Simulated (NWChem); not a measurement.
```json
[
 {"": "A", "SMILES": "ICI", "formula": "CH2I2", "geometry optimised at": "PBE0/def2-SVP"},
 {"": "B", "SMILES": "FC(F)(F)Br", "formula": "CBrF3", "geometry optimised at": "PBE0/def2-SVP"},
 {"": "C", "SMILES": "C1OCOCO1", "formula": "C3H6O3", "geometry optimised at": "PBE0/def2-SVP"},
 {"": "D", "SMILES": "C[SiH2]C", "formula": "C2H8Si", "geometry optimised at": "PBE0/def2-SVP"}
]
```

### Question
Rank by dipole moment, lowest first, as NWChem gives it at TPSS/def2-TZVPD; def2 core potentials past Kr. Flexible species stand in one conformer each, which need not be the lowest.

### Answer
B (0.23 D), D (0.77 D), A (1.14 D), C (1.76 D)
